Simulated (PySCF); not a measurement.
# WOCl2: relaxation and vibrations of the singlet

The task is one start of a wider search on WOCl2: the singlet, from a B3LYP minimum start. It is relaxed, tested by its Hessian and followed downhill if it is a saddle.

The runs use PySCF 2.14.0; B3LYP, basis W def2-SVP with ECP60, O def2-SVP, Cl def2-SVP, scalar-relativistic core potentials, no spin–orbit coupling, density fitting.

**1. Starting geometry**

4 atoms, charge 0, spin multiplicity 1.

Bond lengths: W1–O2 1.680 Å, W1–Cl3 2.257 Å, W1–Cl4 2.257 Å. Angles: O2–W1–Cl3 113.9°, O2–W1–Cl4 113.9°, Cl3–W1–Cl4 132.3°.

Coordinates in bohr (charge 0 multiplicity 1):
```
W    -0.2126    0.0000   -0.1477
O    -2.8201    0.0000   -1.9599
Cl   -1.0216    0.0000    4.0400
Cl    3.4303    0.0000   -2.3660
```

**2. Finding the electronic state**

The steps below are one call of a driver around PySCF. For each, scf.py gives the equivalent set-up of the SCF; relaxations use the driver's own optimiser. After this first run the driver tries any further starts and a stability analysis.

The input, scf.py:

```python
from pyscf import gto, scf, dft
mol = gto.M(atom='''
W     -0.112494    -0.000000    -0.078178
O     -1.492359    -0.000000    -1.037128
Cl    -0.540600     0.000000     2.137865
Cl     1.815243    -0.000000    -1.252040''',
    basis={'W': 'def2-SVP', 'O': 'def2-SVP', 'Cl': 'def2-SVP'},
    ecp={'W': 'def2-SVP'},
    charge=0, spin=0)
mf = dft.RKS(mol, xc='B3LYP')
mf.grids.atom_grid = (50, 194)
aux = {'W': 'def2-universal-JKFIT', 'O': 'def2-universal-JKFIT', 'Cl': 'def2-universal-JKFIT'}
mf = mf.density_fit(auxbasis=aux)
mf.conv_tol = 1e-08
mf.diis_space = 10
mf.max_cycle = 60
mf.init_guess = 'minao'
mf.verbose = 4
mf.kernel()
```

The run is started by

```
$ OMP_NUM_THREADS=2 python axn.py task.json out
```

Output:

```text
init E= -1050.24345216911
  HOMO = -0.38301691891518  LUMO = -0.362608420562241  gap/eV = 0.55534
cycle= 1 E= -1062.29549622439  delta_E= -12.1  |g|= 1.08  |ddm|= 7.21
  HOMO = -0.226218101806871  LUMO = -0.211580605358055  gap/eV = 0.39831
cycle= 2 E= -1058.10587265251  delta_E= 4.19  |g|= 4.13  |ddm|= 3.42
  HOMO = -0.203526351282489  LUMO = -0.102487296851111  gap/eV = 2.74941
cycle= 3 E= -1062.51678173301  delta_E= -4.41  |g|= 0.277  |ddm|= 3.02
  HOMO = -0.258811866222779  LUMO = -0.167657416061279  gap/eV = 2.48044
cycle= 4 E= -1062.53273064655  delta_E= -0.0159  |g|= 0.125  |ddm|= 0.502
  HOMO = -0.233455881958442  LUMO = -0.141107099141025  gap/eV = 2.51294
cycle= 5 E= -1062.53469872926  delta_E= -0.00197  |g|= 0.09  |ddm|= 0.241
  HOMO = -0.239947364308831  LUMO = -0.14571192500319  gap/eV = 2.56428
cycle= 6 E= -1062.53712228088  delta_E= -0.00242  |g|= 0.00528  |ddm|= 0.104
  HOMO = -0.240149358851949  LUMO = -0.14561726929061  gap/eV = 2.57235
cycle= 7 E= -1062.53713085922  delta_E= -8.58e-06  |g|= 0.00132  |ddm|= 0.00663
  HOMO = -0.24020966138654  LUMO = -0.145645214655797  gap/eV = 2.57323
cycle= 8 E= -1062.53713123885  delta_E= -3.8e-07  |g|= 0.000615  |ddm|= 0.00149
  HOMO = -0.240205546808888  LUMO = -0.145608319177511  gap/eV = 2.57412
cycle= 9 E= -1062.53713132727  delta_E= -8.84e-08  |g|= 0.000188  |ddm|= 0.000777
  HOMO = -0.24021338208606  LUMO = -0.145609876839133  gap/eV = 2.57429
cycle= 10 E= -1062.53713133577  delta_E= -8.5e-09  |g|= 4.83e-05  |ddm|= 0.000242
  HOMO = -0.240211038043973  LUMO = -0.145605957764543  gap/eV = 2.57434
Extra cycle  E= -1062.53713133066  delta_E= 5.11e-09  |g|= 0.000169  |ddm|= 0.000141
converged SCF energy = -1062.53713133066
```

This step, with its further starts and checks, needed 4.2 s of wall time on 2 threads of Intel Xeon Platinum 8259CL at 2.50GHz (Skylake/Cascade Lake), shared host.

The test of internal stability found no lower closed-shell solution.

**3. Relaxation: B3LYP minimum start, singlet**

The program finds C2v symmetry in the start, which this walk keeps. Threshold on the gradient: 0.0003 Eh/bohr, with a further test on the energy change.

scf.py, as its differences from that of step 2:

```diff
@@ -3,4 +3,4 @@
-W     -0.112494    -0.000000    -0.078178
-O     -1.492359    -0.000000    -1.037128
-Cl    -0.540600     0.000000     2.137865
-Cl     1.815243    -0.000000    -1.252040''',
+W     -0.112528     0.000000    -0.078203
+O     -1.492394     0.000000    -1.037152
+Cl    -0.540635     0.000000     2.137840
+Cl     1.815209     0.000000    -1.252064''',
@@ -17 +16,0 @@
-mf.init_guess = 'minao'
```

The optimiser's trace:

| step | energy (Eh) | change (kJ/mol) | largest symmetric gradient (Eh/bohr) |
| --- | --- | --- | --- |
| 0 | -1062.537131 | 0.00 | 0.00012 |

The walk took 2.6 s.

Positions (Å) and forces (eV/Å) along the way:

```
step 0
W   -0.113   0.000  -0.078   0.009   0.000  -0.005
O   -1.492   0.000  -1.037  -0.011   0.000   0.004
Cl  -0.541   0.000   2.138   0.001   0.000   0.001
Cl   1.815   0.000  -1.252   0.002   0.000   0.001
```

End point (C2v, 0 steps, 0.0 kJ/mol gained): W–Cl 2.257 Å (×2), W–O 1.680 Å; Cl–W–Cl 132.3°, Cl–W–O 113.9° (×2).

**4. Vibrations and properties at this point**

The point is checked on the finer grid, and tightened if its gradient asks for it. The Hessian and the dipole derivatives come from central differences of analytic gradients, with steps of 0.02 bohr.

scf.py, as its differences from that of step 3:

```diff
@@ -3,4 +3,4 @@
-W     -0.112528     0.000000    -0.078203
-O     -1.492394     0.000000    -1.037152
-Cl    -0.540635     0.000000     2.137840
-Cl     1.815209     0.000000    -1.252064''',
+W     -0.112415     0.000000    -0.078124
+O     -1.492320     0.000000    -1.037101
+Cl    -0.540796     0.000000     2.137873
+Cl     1.815183     0.000000    -1.252227''',
@@ -11 +11 @@
-mf.grids.atom_grid = (50, 194)
+mf.grids.atom_grid = (75, 302)
@@ -14 +14 @@
-mf.conv_tol = 1e-08
+mf.conv_tol = 1e-10
```

The driver hands on the density of the step before, so the log starts near convergence.

SCF at the final geometry:

```text
init E= -1062.53714243421
  HOMO = -0.240212759963839  LUMO = -0.145615197352067  gap/eV = 2.57413
cycle= 1 E= -1062.5371424342  delta_E= 8.41e-12  |g|= 6.72e-06  |ddm|= 7.64e-06
  HOMO = -0.2402141485747  LUMO = -0.145616688355471  gap/eV = 2.57413
Extra cycle  E= -1062.5371424341  delta_E= 1.03e-10  |g|= 2.37e-05  |ddm|= 2.14e-05
converged SCF energy = -1062.5371424341
```

The whole step took 46 s.

Geometry: C2v; W–Cl 2.257 Å (×2), W–O 1.680 Å; Cl–W–Cl 132.3°, Cl–W–O 113.9° (×2).

Harmonic modes (main isotopes):

| symmetry | ω (cm⁻¹) | IR (km/mol) | μ (u) | type |
| --- | --- | --- | --- | --- |
| a1 | 105 | 0.3 | 39.89 | bend |
| b1 | 106 | 2.3 | 27.99 | bend |
| b2 | 231 | 0.0 | 18.41 | bend |
| a1 | 401 | 11.9 | 36.52 | stretch |
| b2 | 437 | 77.3 | 43.28 | stretch |
| a1 | 1065 | 117 | 17.28 | stretch |

No imaginary mode, so this is a minimum.

Constants and moments:

| Item | Value |
| --- | --- |
| Dipole moment | 1.50 D |
| Highest occupied level | -6.54 eV |
| Lowest empty level | -3.96 eV |
| Rotational constants | 0.1713, 0.05657, 0.04253 cm⁻¹ |
| Zero-point energy | 14.0 kJ/mol |
| Principal polarisabilities | 51.7, 55.2, 73.2 bohr³ |
| Atomisation energy without zero-point energy | 1537 kJ/mol |
| Principal traceless quadrupole moments about the centre of mass | -2.10, 0.35, 1.75 D Å |
| Entropy at 298.15 K and 1 bar | 332.7 J/(mol K) |
| Heat capacity Cp at 298.15 K | 70.3 J/(mol K) |
| Enthalpy at 298.15 K above 0 K | 16.67 kJ/mol |
| Rotational symmetry number | 2 |

Populations by atom (charges in e):

```
 atom  Mulliken  Löwdin  polar tensor  Mayer order to W1
   W1      0.61   -0.31          1.36                  –
   O2     -0.24   -0.05         -0.58               2.34
Cl3,4     -0.19    0.18         -0.39               1.28
```

Mulliken populations on W1 (outside its core potential): s 2.89, p 6.30, d 4.08, f 0.11.

**5. A spin-polarised start**

A stability analysis found the closed shell of the lowest minimum unstable towards spin polarisation, so the unrestricted solution is followed.

The program finds C2v symmetry in the start, which may break.

scf.py, as its differences from that of step 4:

```diff
@@ -3,4 +3,4 @@
-W     -0.112415     0.000000    -0.078124
-O     -1.492320     0.000000    -1.037101
-Cl    -0.540796     0.000000     2.137873
-Cl     1.815183     0.000000    -1.252227''',
+W     -0.112472     0.000000    -0.078164
+O     -1.492378     0.000000    -1.037141
+Cl    -0.540853     0.000000     2.137833
+Cl     1.815126     0.000000    -1.252267''',
@@ -10,2 +10,2 @@
-mf = dft.RKS(mol, xc='B3LYP')
-mf.grids.atom_grid = (75, 302)
+mf = dft.UKS(mol, xc='B3LYP')
+mf.grids.atom_grid = (50, 194)
@@ -14 +14 @@
-mf.conv_tol = 1e-10
+mf.conv_tol = 1e-08
```

The optimiser's trace:

| step | energy (Eh) | change (kJ/mol) | largest gradient (Eh/bohr) |
| --- | --- | --- | --- |
| 0 | -1062.539782 | 0.00 | 0.00650 |
| 1 | -1062.540067 | -0.75 | 0.00316 |
| 2 | -1062.540155 | -0.98 | 0.00113 |
| 3 | -1062.540194 | -1.08 | 0.00126 |
| 4 | -1062.540216 | -1.14 | 0.00068 |
| 5 | -1062.540219 | -1.15 | 0.00049 |
| 6 | -1062.540223 | -1.16 | 0.00006 |

The walk took 30 s.

After 6 steps and 1.2 kJ/mol it ends at C2v: W–Cl 2.275 Å (×2), W–O 1.684 Å; Cl–W–Cl 128.3°, Cl–W–O 115.8° (×2).

**6. Vibrations and properties at this point**

The same treatment as at the point before.

scf.py, as its differences from that of step 5:

```diff
@@ -3,4 +3,4 @@
-W     -0.112472     0.000000    -0.078164
-O     -1.492378     0.000000    -1.037141
-Cl    -0.540853     0.000000     2.137833
-Cl     1.815126     0.000000    -1.252267''',
+W     -0.127635    -0.000004    -0.088695
+O     -1.510103    -0.000041    -1.049393
+Cl    -0.485623     0.000019     2.157767
+Cl     1.852993     0.000018    -1.207561''',
@@ -11 +11 @@
-mf.grids.atom_grid = (50, 194)
+mf.grids.atom_grid = (75, 302)
@@ -14 +14 @@
-mf.conv_tol = 1e-08
+mf.conv_tol = 1e-10
```

SCF at the final geometry:

```text
init E= -1062.5402159132
[... the frontier-level lines of each cycle are left out ...]
cycle= 1 E= -1062.5402159132  delta_E= 9.09e-13  |g|= 1.64e-06  |ddm|= 2.09e-06
Extra cycle  E= -1062.54021591319  delta_E= 1.27e-11  |g|= 5.83e-06  |ddm|= 5.08e-06
converged SCF energy = -1062.54021591319  <S^2> = 0.59128598  2S+1 = 1.8344329
```

The whole step needed 90 s of wall time on 2 threads of Intel Xeon Platinum 8259CL at 2.50GHz (Skylake/Cascade Lake), shared host.

Geometry: C2v; W–Cl 2.275 Å (×2), W–O 1.683 Å; Cl–W–Cl 128.5°, Cl–W–O 115.7° (×2).

Harmonic modes (main isotopes):

```tsv
ω (cm⁻¹)	IR (km/mol)	μ (u)	type
99	0.9	39.77	bend
113	4.6	27.07	bend
213	0.6	18.39	bend
382	16.4	36.60	stretch
424	82.4	43.41	stretch
1057	122	17.28	stretch
```

All wavenumbers are real: a minimum.

Here the density breaks the symmetry of the frame, and no labels are given.

Constants and moments:

| Item | Value |
| --- | --- |
| Dipole moment | 1.24 D |
| Highest occupied level | -6.82 eV |
| Lowest empty level | -3.79 eV |
| Rotational constants | 0.1575, 0.05741, 0.04208 cm⁻¹ |
| Zero-point energy | 13.7 kJ/mol |
| Principal polarisabilities | 47.6, 55.5, 72.3 bohr³ |
| Atomisation energy without zero-point energy | 1545 kJ/mol |
| Principal traceless quadrupole moments about the centre of mass | -2.51, 0.01, 2.50 D Å |
| Entropy at 298.15 K and 1 bar | 334.1 J/(mol K) |
| Heat capacity Cp at 298.15 K | 70.7 J/(mol K) |
| Enthalpy at 298.15 K above 0 K | 16.82 kJ/mol |
| Rotational symmetry number | 2 |
| Spin squared ⟨S²⟩ | 0.591 |

Charges (e) and bond orders:

```
 atom  Mulliken  Löwdin  polar tensor  spin (Mulliken)  Mayer order to W1
   W1      0.67   -0.24          1.50             0.00                  –
   O2     -0.25   -0.06         -0.62             0.00               2.33
Cl3,4     -0.21    0.15         -0.44             0.00               1.25
```

Outer orbital energies (eV). α occupied: -11.92, -11.29, -10.38, -10.27, -9.89, -9.86, -9.65, -6.82; empty: -3.79, -2.72, -1.62, -1.54. β occupied: -11.92, -11.29, -10.38, -10.27, -9.89, -9.86, -9.65, -6.82; empty: -3.79, -2.72, -1.62, -1.54.

Mulliken populations on W1 (outside its core potential): s 2.79, p 6.31, d 4.12, f 0.11.

**7. The points found, side by side**

| spin | group | bonds | imaginary modes (cm⁻¹) | ΔE (kJ/mol) | with zero-point energy |
| --- | --- | --- | --- | --- | --- |
| broken-symmetry (Ms = 0) | C2v (density of lower symmetry) | W–Cl 2.275 Å (×2), W–O 1.683 Å | none | 0.0 | 0.0 |
| singlet | C2v | W–Cl 2.257 Å (×2), W–O 1.680 Å | none | 8.1 | 8.4 |

**8. Results**

| quantity | value |
| --- | --- |
| minimum | broken-symmetry (Ms = 0), C2v |
| geometry | W–Cl 2.275 Å (×2), W–O 1.683 Å; Cl–W–Cl 128.5°, Cl–W–O 115.7° (×2) |
| wavenumbers (cm⁻¹) | 99, 113, 213, 382, 424, 1057 |
| dipole moment | 1.24 D |
| highest occupied, lowest empty level (either spin) | -6.82, -3.79 eV |
| polar-tensor charge of W1 | +1.50 e |
| zero-point energy | 13.7 kJ/mol |
| entropy at 298.15 K | 334.1 J/(mol K) |
| atomisation energy (no zero-point energy) | 1545 kJ/mol |
| ⟨S²⟩ | 0.591 |

The molecule stays C2v, as typed, and the end point is a minimum. The determinant is spin-contaminated (⟨S²⟩ = 0.59 against 0.00), so it is no pure spin state. The strongest infrared band lies at 1057 cm⁻¹ (stretch). Only this shape and spin were tried, so other structures or states may lie lower. The determinant is spin-contaminated (⟨S²⟩ = 0.59, pure value 0.00). The SCF density has lower symmetry than the nuclear frame. With an element this heavy the missing spin–orbit coupling can shift these numbers.

The search up to here took 3 min.
